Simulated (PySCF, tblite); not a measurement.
# C7H7BO3: geometry, infrared bands and NMR shifts

Wanted: the infrared bands and NMR shifts of C7H7BO3 (`OCc1ccc2c(c1)OBO2`), by calculation.

Computed with tblite 0.8.0 and PySCF 2.14.0, with density-fitted response routines of our own, on a single molecule in the gas phase. Atoms are numbered from 0 throughout.

### 1 Starting geometry

18 atoms, charge 0, multiplicity 1; geometry from: force field or distance geometry start.

Bonds of the start (Å): O0–C1 1.40, C1–C2 1.52, C2–C3 1.40, C3–C4 1.41, C4–C5 1.40, C5–C6 1.38, C6–C7 1.39, C6–O8 1.38, O8–B9 1.48, B9–O10 1.48, C7–C2 1.41, O10–C5 1.39, O0–H11 0.99, C1–H12 1.10, C1–H13 1.11, C3–H14 1.09, C4–H15 1.08, C7–H16 1.08, B9–H17 1.18.

### 2 Relaxing the molecule with GFN2-xTB

What the job is given:

```
{"job": {"kind": "relax", "xc": "GFN2-xTB", "basis": "xTB"}, "charge": 0, "multiplicity": 1}
O     -2.884600     1.308700     0.797100
C     -2.580000     0.138300     0.099200
C     -1.080800    -0.101000     0.143900
C     -0.495400    -0.726200     1.247600
C      0.894900    -0.926800     1.319400
C      1.665600    -0.464300     0.248000
C      1.098800     0.173000    -0.837800
C     -0.272100     0.376200    -0.909600
O      2.048600     0.550900    -1.772300
B      3.318100     0.091600    -1.169700
O      3.046300    -0.562000     0.130400
H     -2.648100     2.062100     0.202900
H     -2.951000     0.186100    -0.930400
H     -3.093800    -0.717700     0.592800
H     -1.111800    -1.070300     2.080700
H      1.352300    -1.413900     2.172800
H     -0.704800     0.881900    -1.766300
H      4.389000     0.219700    -1.660200
```

Started as:

```
$ OMP_NUM_THREADS=1 python probes_run.py task.json out
```

The driver reads the jobs from task.json and runs them one after another.

Log:

```text
step      E/eV     max force
  0    -872.43708    3.236
  1    -872.76330    1.484
  2    -872.86308    0.997
  3    -872.88940    0.570
  4    -872.90883    0.657
  5    -872.92056    0.545
  6    -872.92951    0.155
  7    -872.93163    0.132
  8    -872.93512    0.247
  9    -872.93782    0.232
 10    -872.93948    0.091
 11    -872.94043    0.084
 12    -872.94145    0.130
 13    -872.94261    0.161
 14    -872.94358    0.095
 15    -872.94422    0.068
 16    -872.94475    0.078
 17    -872.94538    0.116
 18    -872.94603    0.093
 19    -872.94653    0.061
 20    -872.94693    0.052
 21    -872.94729    0.085
 22    -872.94761    0.078
 23    -872.94788    0.046
 24    -872.94812    0.039
 25    -872.94838    0.059
 26    -872.94865    0.068
 27    -872.94887    0.045
 28    -872.94905    0.029
 29    -872.94920    0.035
 30    -872.94932    0.039
 31    -872.94941    0.020
 32    -872.94950    0.021
 33    -872.94957    0.026
 34    -872.94965    0.032
 35    -872.94973    0.020
 36    -872.94979    0.020
 37    -872.94984    0.017
 38    -872.94989    0.023
 39    -872.94995    0.018
 40    -872.95001    0.025
 41    -872.95009    0.026
 42    -872.95016    0.024
 43    -872.95021    0.018
 44    -872.95024    0.013
 45    -872.95027    0.019
 46    -872.95032    0.023
 47    -872.95037    0.022
 48    -872.95040    0.011
 49    -872.95042    0.012
 50    -872.95044    0.011
 51    -872.95046    0.017
 52    -872.95049    0.015
 53    -872.95051    0.010
 54    -872.95053    0.011
 55    -872.95055    0.012
 56    -872.95057    0.013
 57    -872.95059    0.010
 58    -872.95060    0.008
```

Step by step: (not every step is listed)

| step | energy from step 0 (eV) | largest force (eV/Å) |
| --- | --- | --- |
| 0 | 0.0000 | 3.2362 |
| 1 | -0.3262 | 1.4837 |
| 2 | -0.4260 | 0.9965 |
| 3 | -0.4523 | 0.5697 |
| 4 | -0.4717 | 0.6570 |
| 5 | -0.4835 | 0.5454 |
| 6 | -0.4924 | 0.1550 |
| 7 | -0.4946 | 0.1321 |
| 8 | -0.4980 | 0.2469 |
| 12 | -0.5044 | 0.1302 |
| 16 | -0.5077 | 0.0778 |
| 20 | -0.5098 | 0.0516 |
| 24 | -0.5110 | 0.0394 |
| 28 | -0.5120 | 0.0288 |
| 32 | -0.5124 | 0.0215 |
| 36 | -0.5127 | 0.0199 |
| 40 | -0.5129 | 0.0249 |
| 44 | -0.5132 | 0.0132 |
| 48 | -0.5133 | 0.0112 |
| 52 | -0.5134 | 0.0148 |
| 53 | -0.5134 | 0.0102 |
| 54 | -0.5134 | 0.0106 |
| 55 | -0.5135 | 0.0121 |
| 56 | -0.5135 | 0.0133 |
| 57 | -0.5135 | 0.0105 |
| 58 | -0.5135 | 0.0075 |

Close pairs (by a distance rule), those that changed most:

| bond | before (Å) | after (Å) | change (Å) |
| --- | --- | --- | --- |
| B9–O10 | 1.480 | 1.372 | -0.108 |
| O8–B9 | 1.478 | 1.373 | -0.105 |
| C5–O10 | 1.389 | 1.359 | -0.030 |
| B9–H17 | 1.185 | 1.158 | -0.027 |
| C6–O8 | 1.385 | 1.359 | -0.026 |
| O0–H11 | 0.988 | 0.964 | -0.024 |
| C1–H13 | 1.114 | 1.092 | -0.022 |
| C3–C4 | 1.407 | 1.386 | -0.021 |

The final coordinates are the input of the step that follows.

### 3 Infrared spectrum with GFN2-xTB

What the job is given:

```
{"job": {"kind": "ir", "xc": "GFN2-xTB", "basis": "xTB"}, "charge": 0, "multiplicity": 1}
O     -2.917439     1.317036     0.745245
C     -2.558201     0.120163     0.085542
C     -1.066760    -0.112082     0.112370
C     -0.479059    -0.725516     1.216770
C      0.890816    -0.910091     1.316008
C      1.661221    -0.452147     0.265848
C      1.079797     0.170324    -0.846254
C     -0.284439     0.353047    -0.940806
O      2.065927     0.514093    -1.715928
B      3.237624     0.100208    -1.131759
O      3.007358    -0.493554     0.083592
H     -2.430509     2.047265     0.346901
H     -2.916715     0.137274    -0.953922
H     -3.082370    -0.672044     0.624154
H     -1.115931    -1.063342     2.019619
H      1.338580    -1.389676     2.170769
H     -0.723981     0.829607    -1.803355
H      4.285324     0.235753    -1.606450
```

Log:

```text
mode    cm-1     km/mol
  1     -10.4      3.45
  2      95.1      0.59
  3     219.7      0.71
  4     225.1      0.30
  5     268.6     30.76
  6     351.6     76.92
  7     369.0     65.76
  8     402.6      6.96
  9     426.7      1.21
 10     496.6     11.81
 11     525.4      6.62
 12     591.7      0.95
 13     651.8     12.73
 14     711.8      0.40
 15     736.5      1.84
 16     753.2     76.71
 17     762.9      8.52
 18     829.1     36.06
 19     851.4     28.00
 20     873.2      2.13
 21     893.9      3.18
 22     906.4      0.47
 23     947.3      8.22
 24     957.2     31.12
 25    1051.5     62.15
 26    1057.6     84.61
 27    1086.5     61.84
 28    1134.4     32.61
 29    1141.9     40.52
 30    1151.2     69.18
 31    1211.3    115.68
 32    1242.6      5.97
 33    1283.4    156.76
 34    1293.2     14.54
 35    1337.0     72.60
 36    1365.6     14.19
 37    1433.6     87.65
 38    1466.6     11.33
 39    1472.5      1.34
 40    1593.5      4.15
 41    1607.1     11.42
 42    2767.2     96.03
 43    2875.6     61.35
 44    2986.9     20.00
 45    3095.8     16.94
 46    3099.3      7.90
 47    3114.7     15.60
 48    3543.8      6.45
```

Which atoms move in the most intense modes:

| cm⁻¹ | km/mol | atoms |
| --- | --- | --- |
| 352 | 76.9 | H11 38 %, C7 13 % |
| 753 | 76.7 | H17 60 %, B9 35 % |
| 1058 | 84.6 | C1 45 %, O0 37 % |
| 1211 | 115.7 | C5 18 %, H16 16 %, C6 11 %, B9 11 % |
| 1283 | 156.8 | C6 19 %, C2 17 %, C5 16 %, C4 15 % |
| 1337 | 72.6 | H13 41 %, H11 22 %, C1 16 %, H12 13 % |
| 1434 | 87.7 | C6 23 %, C4 21 %, C5 15 %, C7 10 % |
| 2767 | 96.0 | H17 91 % |

### 4 Shielding tensors: PBE0/pcSseg-1

Same as in step 3 but for these lines:

```diff
@@ -1,2 +1,2 @@
-{"job": {"kind": "ir", "xc": "GFN2-xTB", "basis": "xTB"}, "charge": 0, "multiplicity": 1}
+{"job": {"kind": "nmr", "xc": "PBE0", "basis": "pcSseg-1"}, "charge": 0, "multiplicity": 1}
 O     -2.917439     1.317036     0.745245
```

Method: GIAO PBE0/pcSseg-1 NMR shielding, non-relativistic, gas phase.

Log:

```text
coarse grid: 16288 points
cycle   1  E = -520.6708399391  dE =  2.343e+00  |g| = 8.971e-01  |ddm| = 4.335e+00
cycle   2  E = -520.5228553000  dE =  1.480e-01  |g| = 1.288e+00  |ddm| = 1.753e+00
cycle   3  E = -520.8156178482  dE = -2.928e-01  |g| = 1.037e-01  |ddm| = 1.141e+00
cycle   4  E = -520.8176790160  dE = -2.061e-03  |g| = 4.285e-02  |ddm| = 1.417e-01
cycle   5  E = -520.8181014074  dE = -4.224e-04  |g| = 1.355e-02  |ddm| = 5.609e-02
cycle   6  E = -520.8181395970  dE = -3.819e-05  |g| = 5.341e-03  |ddm| = 1.824e-02
cycle   7  E = -520.8181470382  dE = -7.441e-06  |g| = 1.127e-03  |ddm| = 6.226e-03
final grid: 160896 points
cycle   8  E = -520.9123490384  dE = -4.282e-05  |g| = 1.351e-02  |ddm| = 4.563e-02
cycle   9  E = -520.9123036996  dE =  4.534e-05  |g| = 2.071e-02  |ddm| = 2.611e-02
cycle  10  E = -520.9123833855  dE = -7.969e-05  |g| = 1.376e-03  |ddm| = 1.661e-02
cycle  11  E = -520.9123838163  dE = -4.308e-07  |g| = 4.298e-04  |ddm| = 1.664e-03
cycle  12  E = -520.9123838553  dE = -3.900e-08  |g| = 1.579e-04  |ddm| = 5.059e-04
cycle  13  E = -520.9123838614  dE = -6.099e-09  |g| = 3.176e-05  |ddm| = 1.749e-04
cycle  14  E = -520.9123838616  dE = -2.303e-10  |g| = 1.082e-05  |ddm| = 3.888e-05
converged SCF energy = -520.9123838616

GIAO shielding tensors (ppm)
atom      isotropic    diamagn.    paramagn.     s11        s22        s33       span
  0 O      261.971     389.361    -127.389    211.967    256.033    317.913    105.946
  1 C      114.507     239.296    -124.789     97.021    110.858    135.643     38.622
  2 C       43.853     263.165    -219.312    -45.385      2.813    174.132    219.517
  3 C       56.409     252.873    -196.464    -43.026     45.509    166.745    209.770
  4 C       68.466     255.142    -186.677    -11.308     43.807    172.897    184.205
  5 C       31.588     262.226    -230.638    -45.971     25.996    114.739    160.710
  6 C       31.070     257.660    -226.590    -46.480     25.722    113.966    160.446
  7 C       69.818     253.912    -184.094     -4.931     52.476    161.909    166.841
  8 O      110.077     392.987    -282.910    -34.135     80.366    284.000    318.135
  9 B       73.564     197.833    -124.269     58.576     71.991     90.126     31.549
 10 O      110.960     393.138    -282.178    -34.891     81.073    286.698    321.589
 11 H       31.483      32.468      -0.985     22.942     31.202     40.306     17.365
 12 H       26.752      28.964      -2.212     22.780     26.871     30.605      7.825
 13 H       26.915      28.469      -1.554     23.402     26.806     30.536      7.135
 14 H       24.012      32.762      -8.749     19.776     24.197     28.064      8.288
 15 H       24.038      30.561      -6.523     19.765     25.528     26.822      7.057
 16 H       24.228      33.161      -8.933     19.880     24.585     28.219      8.339
 17 H       26.902      28.701      -1.799     23.340     26.518     30.847      7.507
```

Run time: 76 s. Hardware: 1 thread of Arm Neoverse N1, shared host; peak memory 0.97 GiB.

The references, computed at this level on geometries of the same kind, shield at (ppm): ¹H TMS 31.72, ¹³C TMS 186.9, ¹⁷O H2O 336.1, ¹¹B BF3·OEt2 100.1. Their shielding less the atom's gives the shift. The references are single molecules in the gas phase, so shifts against H2O, NH3, PH3, H3PO4 or CFCl3 are not on the usual liquid scales and can be off by tens of ppm. Atoms listed in one row are averaged.

| atoms | environment | σ (ppm) | δ (ppm) | δ scaled to CDCl3 |
| --- | --- | --- | --- | --- |
| C6 | aromatic carbon bearing oxygen | 31.1 | 155.9 | 150.2 |
| C5 | aromatic carbon bearing oxygen | 31.6 | 155.3 | 149.7 |
| C2 | substituted aromatic carbon | 43.9 | 143.1 | 137.7 |
| C3 | aromatic CH | 56.4 | 130.5 | 125.5 |
| C4 | aromatic CH | 68.5 | 118.5 | 113.7 |
| C7 | aromatic CH | 69.8 | 117.1 | 112.4 |
| C1 | sp3 CH2 bonded to O, on an aromatic ring | 114.5 | 72.4 | 68.8 |
| H14 | hydrogen on an aromatic CH | 24.01 | 7.70 | 7.37 |
| H15 | hydrogen on an aromatic CH | 24.04 | 7.68 | 7.35 |
| H16 | hydrogen on an aromatic CH | 24.23 | 7.49 | 7.17 |
| H12, H13 | hydrogen on an sp3 CH2 bonded to O, on an aromatic ring | 26.83 | 4.88 | 4.71 |
| H17 | hydrogen on a boron bonded to 2 O, in a 5-membered ring | 26.90 | 4.82 | – |
| H11 | hydrogen on an alcohol oxygen | 31.48 | 0.23 | – |
| O8 | oxygen bonded to C, B, in a 5-membered ring | 110.1 | 226.0 | – |
| O10 | oxygen bonded to C, B, in a 5-membered ring | 111.0 | 225.1 | – |
| O0 | alcohol oxygen | 262.0 | 74.1 | – |
| B9 | boron bonded to 2 O, H, in a 5-membered ring | 73.6 | 26.5 | – |

The scaled column applies a straight-line fit of computed shieldings to shifts measured in CDCl3 (root-mean-square error 0.16 ppm for H, 1.9 ppm for C).

The run also stored atomic charges by several schemes (e):

| atoms | Mulliken | IAO | Hirshfeld | ESP fit |
| --- | --- | --- | --- | --- |
| O0 | -0.45 | -0.54 | -0.24 | -0.62 |
| C1 | 0.19 | -0.05 | 0.00 | 0.21 |
| C2 | -0.34 | -0.02 | -0.01 | -0.12 |
| C3 | 0.01 | -0.16 | -0.05 | -0.17 |
| C4 | -0.06 | -0.18 | -0.06 | -0.41 |
| C5 | 0.19 | 0.16 | 0.06 | 0.42 |
| C6 | 0.20 | 0.16 | 0.06 | 0.31 |
| C7 | -0.01 | -0.19 | -0.06 | -0.36 |
| O8 | -0.45 | -0.35 | -0.15 | -0.44 |
| B9 | 0.48 | 0.38 | 0.22 | 0.55 |
| O10 | -0.45 | -0.35 | -0.15 | -0.46 |

Mayer bond orders: O0–C1 0.97, C1–C2 1.05, C2–C3 1.41, C3–C4 1.44, C4–C5 1.43, C5–C6 1.34, C6–C7 1.43, C6–O8 0.91, O8–B9 1.17, B9–O10 1.17, C7–C2 1.37, O10–C5 0.91.

Ring of atoms C2, C3, C4, C5, C6, C7: NICS(0) -10.9, NICS(1) -11.7, NICS(1)zz -28.3 ppm (means of both faces).

Ring of atoms C5, C6, O8, B9, O10: NICS(0) -6.3, NICS(1) -5.7, NICS(1)zz -12.8 ppm (means of both faces).

### 5 Summary of results

| quantity | value |
| --- | --- |
| strongest single infrared mode (GFN2-xTB) | 1283 cm⁻¹, 157 km/mol |
| zero-point energy (GFN2-xTB) | 81.9 kcal/mol |
| ¹³C shifts against TMS (PBE0/pcSseg-1) | 155.9, 155.3, 143.1, 130.5, 118.5, 117.1, 72.4 ppm |
| ¹H shifts against TMS (PBE0/pcSseg-1, means over atoms taken as alike) | 7.70, 7.68, 7.49, 4.88, 4.82, 0.23 ppm |
| ¹⁷O shifts against H2O (PBE0/pcSseg-1) | 226.0, 225.1, 74.1 ppm |
| ¹¹B shifts against BF3·OEt2 (PBE0/pcSseg-1) | 26.5 ppm |

In words: The optimisation took 58 steps and gained 0.514 eV; among the close pairs (by a distance rule), B9–O10 changed most, from 1.480 to 1.372 Å. The lowest mode is slightly imaginary (10i cm⁻¹), a soft motion within the noise of the Hessian, so the minimum is not strictly shown. The strongest single mode, at 1283 cm⁻¹, has its largest shares on C6, C2, C5 and C4 (the list is cut at 4 atoms). GFN2-xTB is a fitted tight-binding method: band positions and strengths are rough. Its intensities can rank the bands wrongly. NICS(1)zz of -28 ppm above the planar ring from C2 marks a diatropic (aromatic) ring current.
